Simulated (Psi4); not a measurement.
**C5H12O2 (diethoxymethane) at PBE0/def2-TZVP (density fitting)**

What is the vertical ionisation energy of C5H12O2 (diethoxymethane) at PBE0/def2-TZVP (density fitting)? 

The calculation is run with Psi4 1.11.

**1. The molecule**

C5H12O2 has 19 atoms, charge 0, and is taken as a singlet. SMILES: `CCOCOCC`. The coordinates come from a PBE0-D4/def2-TZVP relaxation. This is one conformer, not always the lowest.

Some bond lengths: C1–C2 1.514 Å, C2–O3 1.419 Å, O3–C4 1.393 Å, C4–O5 1.392 Å, O5–C6 1.415 Å, C6–C7 1.506 Å, C1–H8 1.092 Å, C1–H9 1.092 Å, C1–H10 1.093 Å, C2–H11 1.096 Å, C2–H12 1.093 Å, C4–H13 1.097 Å, C4–H14 1.096 Å, C6–H15 1.100 Å, C6–H16 1.096 Å, C7–H17 1.092 Å. Some angles: C1–C2–O3 112.3°, C2–O3–C4 114.1°, O3–C4–O5 113.7°, C4–O5–C6 113.6°, O5–C6–C7 108.5°, C1–C2–H11 111.1°, C1–C2–H12 110.2°, O3–C2–H11 109.8°, O3–C2–H12 105.7°, C2–C1–H8 111.7°.

**2. Energy and gradient at PBE0/def2-TZVP (density fitting)**

The input, c5h12o2.inp:

```
memory 2200 MB

molecule {
  0 1
  C
  C 1 R2
  O 2 R3 1 A3
  C 3 R4 2 A4 1 D4
  O 4 R5 3 A5 2 D5
  C 5 R6 4 A6 3 D6
  C 6 R7 5 A7 4 D7
  H 1 R8 2 A8 3 D8
  H 1 R9 8 A9 2 D9
  H 1 R10 9 A10 8 D10
  H 2 R11 3 A11 4 D11
  H 2 R12 11 A12 3 D12
  H 4 R13 5 A13 6 D13
  H 4 R14 13 A14 3 D14
  H 6 R15 5 A15 4 D15
  H 6 R16 15 A16 5 D16
  H 7 R17 6 A17 16 D17
  H 7 R18 17 A18 6 D18
  H 7 R19 18 A19 17 D19

  R2 = 1.513564
  R3 = 1.419206
  A3 = 112.26106
  R4 = 1.39321
  A4 = 114.10557
  D4 = -84.85695
  R5 = 1.391601
  A5 = 113.6586
  D5 = -69.92407
  R6 = 1.415113
  A6 = 113.64008
  D6 = -67.09587
  R7 = 1.506388
  A7 = 108.48451
  D7 = -178.15509
  R8 = 1.092445
  A8 = 111.71956
  D8 = 63.24055
  R9 = 1.091766
  A9 = 108.27022
  D9 = 121.93546
  R10 = 1.093003
  A10 = 108.44155
  D10 = -116.4493
  R11 = 1.095734
  A11 = 109.79996
  D11 = 39.28429
  R12 = 1.092572
  A12 = 107.45088
  D12 = -114.54562
  R13 = 1.097419
  A13 = 110.89036
  D13 = 51.36444
  R14 = 1.095999
  A14 = 109.92534
  D14 = 120.50086
  R15 = 1.100347
  A15 = 109.24378
  D15 = -57.292
  R16 = 1.095979
  A16 = 107.35436
  D16 = -119.30151
  R17 = 1.091846
  A17 = 110.60975
  D17 = 60.32425
  R18 = 1.091746
  A18 = 108.25263
  D18 = -121.53315
  R19 = 1.0922
  A19 = 108.50259
  D19 = 117.36761
  symmetry c1
  no_reorient
  no_com
}

set {
  basis def2-TZVP
  puream true
  e_convergence 1e-09
  d_convergence 1e-08
  scf_type df
  dft_radial_points 99
  dft_spherical_points 590
}

E, wfn = gradient("pbe0", return_wfn=True)
oeprop(wfn, "LOWDIN_CHARGES", "QUADRUPOLE", "MAYER_INDICES", title="PBE0")
```

The run is started by

```
$ psi4 c5h12o2.inp c5h12o2.out -n 1
```

c5h12o2.out:

```text
[...]
  Running in c1 symmetry.
[...]
  Nuclear repulsion =  333.830944444341299
[...]
  Multiplicity = 1
[...]
  Nalpha       = 29
  Nbeta        = 29
[...]
    Number of basis functions: 289
[...]
   @DF-RKS iter   1:  -347.35653365028259   -2.22806e-01   3.72569e-03 DIIS/ADIIS
[...]
   @DF-RKS iter  12:  -347.91647637981384   -1.05729e-11   4.33337e-09 DIIS
[...]
    Orbital Energies [Eh]
    ---------------------
    Doubly Occupied:
       1A    -19.210972     2A    -19.209415     3A    -10.306888
       4A    -10.262793     5A    -10.262446     6A    -10.210722
       7A    -10.209044     8A     -1.101528     9A     -1.040103
      10A     -0.793227    11A     -0.773781    12A     -0.694339
      13A     -0.644334    14A     -0.600920    15A     -0.525100
      16A     -0.522995    17A     -0.514658    18A     -0.473855
      19A     -0.444451    20A     -0.430562    21A     -0.414111
      22A     -0.394654    23A     -0.389291    24A     -0.379279
      25A     -0.367609    26A     -0.353118    27A     -0.311588
      28A     -0.286981    29A     -0.284442
[...]
  @DF-RKS Final Energy:  -347.91647637981384
   => Energetics <=
    Nuclear Repulsion Energy =            333.8309444443412985
    One-Electron Energy =               -1134.4006326822302526
    Two-Electron Energy =                 489.4587040792500829
    DFT Exchange-Correlation Energy =     -36.8054922211749584
    Empirical Dispersion Energy =           0.0000000000000000
    VV10 Nonlocal Energy =                  0.0000000000000000
    Total Energy =                       -347.9164763798138438
[...]
  -Total Gradient:
     Atom            X                  Y                   Z
    ------   -----------------  -----------------  -----------------
       1       -0.000079314116    -0.000133508830     0.000286088685
       2       -0.000121719461    -0.000177922181     0.000116098340
       3       -0.000113316920     0.000072557292     0.000039462531
       4        0.000037514309     0.000189618364     0.000074919843
       5        0.000128828205     0.000084593810    -0.000028751454
       6       -0.000026710060     0.000124323471    -0.000203026519
       7        0.000180420775    -0.000065654666    -0.000282406491
       8       -0.000045707369    -0.000041650258     0.000053990137
       9       -0.000000496180    -0.000042537686     0.000030033927
      10       -0.000012337819    -0.000009402317     0.000039069691
      11       -0.000058233133    -0.000012021029     0.000071853475
      12       -0.000030577373    -0.000018390702     0.000039918184
[...]
 Multipole Moments:
 ------------------------------------------------------------------------------------
     Multipole            Electronic (a.u.)      Nuclear  (a.u.)        Total (a.u.)
 ------------------------------------------------------------------------------------
 L = 1.  Multiply by 2.5417464519 to convert [e a0] to [Debye]
 Dipole X            :          0.4964475           -0.4875325            0.0089151
 Dipole Y            :         -2.0710949            2.1794556            0.1083607
 Dipole Z            :         -0.3333757            0.3426037            0.0092280
 Magnitude           :                                                    0.1091177
 L = 2.  Multiply by 1.3450342976 to convert [e a0^2] to [Debye ang]
 Quadrupole XX       :       -269.6419970          234.2516087          -35.3903883
 Quadrupole XY       :        -72.4988772           74.0697805            1.5709032
[...]
```

It took 2.3 min on 1 thread of AMD EPYC 7B13 (Zen 3), shared host; peak memory 1.9 GiB.

**3. The doublet cation: a single-point energy at UPBE0/def2-TZVP (density fitting)**

The input, job.py:

```python
import psi4

psi4.set_memory(2200000000)
psi4.set_num_threads(1)
psi4.core.set_output_file('run.log', False)

m = psi4.geometry("""
1 2
C     -2.936020     0.239340    -0.731640
C     -1.557780    -0.367540    -0.883390
O     -1.022920    -0.803800     0.356670
C     -0.381390     0.196970     1.083260
O      0.818710     0.616160     0.517050
C      1.830900    -0.372610     0.535750
C      3.083750     0.215130    -0.059340
H     -2.915160     1.140740    -0.114810
H     -3.620310    -0.475370    -0.270240
H     -3.335300     0.518070    -1.710180
H     -0.866180     0.337100    -1.358580
H     -1.604530    -1.257450    -1.515520
H     -0.215620    -0.229180     2.080880
H     -0.997400     1.100170     1.160560
H      2.005080    -0.693710     1.573690
H      1.505610    -1.253850    -0.028850
H      2.910470     0.523740    -1.092230
H      3.409140     1.088900     0.508600
H      3.888940    -0.522780    -0.051670
units angstrom
symmetry c1
no_reorient
no_com
""")

psi4.set_options({
    'reference': 'uks',
    'puream': True,
    'e_convergence': 1e-09,
    'd_convergence': 1e-08,
    'scf_type': 'df',
    'dft_radial_points': 99,
    'dft_spherical_points': 590,
    'maxiter': 100,
})

result, w = psi4.energy("pbe0/def2-TZVP", return_wfn=True)
psi4.oeprop(w, "QUADRUPOLE", "WIBERG_LOWDIN_INDICES", "DIPOLE", title="PBE0")
print('E =', round(result, 9))
```

The run is started by

```
$ python job.py
```

run.log:

```text
[...]
  Running in c1 symmetry.
[...]
  Nuclear repulsion =  333.830921859183434
[...]
  Multiplicity = 2
[...]
  Nalpha       = 29
  Nbeta        = 28
[...]
    Number of basis functions: 289
[...]
   @DF-UKS iter   1:  -347.09612025073596    3.76061e-02   3.41270e-03 ADIIS/DIIS
[...]
   @DF-UKS iter  21:  -347.56018017215996   -1.94973e-11   7.64479e-09 DIIS
[...]
   @S^2 Observed:                7.572296697E-01
[...]
    Orbital Energies [Eh]
    ---------------------
    Alpha Occupied:
       1A    -19.508091     2A    -19.497966     3A    -10.533798
       4A    -10.469941     5A    -10.465758     6A    -10.391926
       7A    -10.369974     8A     -1.370814     9A     -1.310511
      10A     -1.003547    11A     -0.973920    12A     -0.903373
      13A     -0.845809    14A     -0.806580    15A     -0.768276
      16A     -0.749496    17A     -0.740690    18A     -0.683635
      19A     -0.663661    20A     -0.647815    21A     -0.621378
      22A     -0.584392    23A     -0.575846    24A     -0.564791
      25A     -0.560899    26A     -0.549795    27A     -0.542529
      28A     -0.531302    29A     -0.521037
    Alpha Virtual:
[...]
  @DF-UKS Final Energy:  -347.56018017215996
   => Energetics <=
    Nuclear Repulsion Energy =            333.8309218591834338
    One-Electron Energy =               -1122.0190621652868685
    Two-Electron Energy =                 477.1596426955836137
    DFT Exchange-Correlation Energy =     -36.5316825616402028
    Empirical Dispersion Energy =           0.0000000000000000
    VV10 Nonlocal Energy =                  0.0000000000000000
    Total Energy =                       -347.5601801721599600
  UHF NO Occupations:
  HONO-2 :   27  A 1.9996347
  HONO-1 :   28  A 1.9973839
[...]
 Multipole Moments:
 ------------------------------------------------------------------------------------
     Multipole            Electronic (a.u.)      Nuclear  (a.u.)        Total (a.u.)
 ------------------------------------------------------------------------------------
 L = 1.  Multiply by 2.5417464519 to convert [e a0] to [Debye]
 Dipole X            :          2.0674537           -2.3284827           -0.2610291
 Dipole Y            :          3.1698784           -3.3202488           -0.1503704
 Dipole Z            :        -10.7543313           11.0345833            0.2802519
 Magnitude           :                                                    0.4114469
 L = 2.  Multiply by 1.3450342976 to convert [e a0^2] to [Debye ang]
 Quadrupole XX       :       -859.1859835          845.1168122          -14.0691713
 Quadrupole XY       :        -25.0713987           23.3511972           -1.7202016
[...]
```

Standard output:

```text
E = -347.560180172
```

It took 5.8 min on 1 thread of AMD EPYC 7B13 (Zen 3), shared host; peak memory 1.9 GiB.

**4. What came out**

Level: PBE0/def2-TZVP (density fitting).

```
                                          quantity          value
                     singlet C5H12O2: total energy  -347.91648 Eh
                    singlet C5H12O2: dipole moment         0.28 D
                      singlet C5H12O2: HOMO energy       -7.74 eV
                      singlet C5H12O2: LUMO energy        1.35 eV
                    singlet C5H12O2: HOMO–LUMO gap        9.09 eV
         singlet C5H12O2: largest force on an atom     0.018 eV/Å
                      doublet cation: total energy  -347.56018 Eh
doublet cation: HOMO energy (highest over α and β)      -13.28 eV
 doublet cation: LUMO energy (lowest over α and β)      -11.65 eV
                              doublet cation: ⟨S²⟩          0.757
vertical ionisation energy (to the doublet cation)       9.695 eV
```

In words: Removing an electron at fixed nuclei costs 9.70 eV (935 kJ/mol). The negative HOMO energy of the first species, 7.74 eV, lies 1.96 eV below that difference.
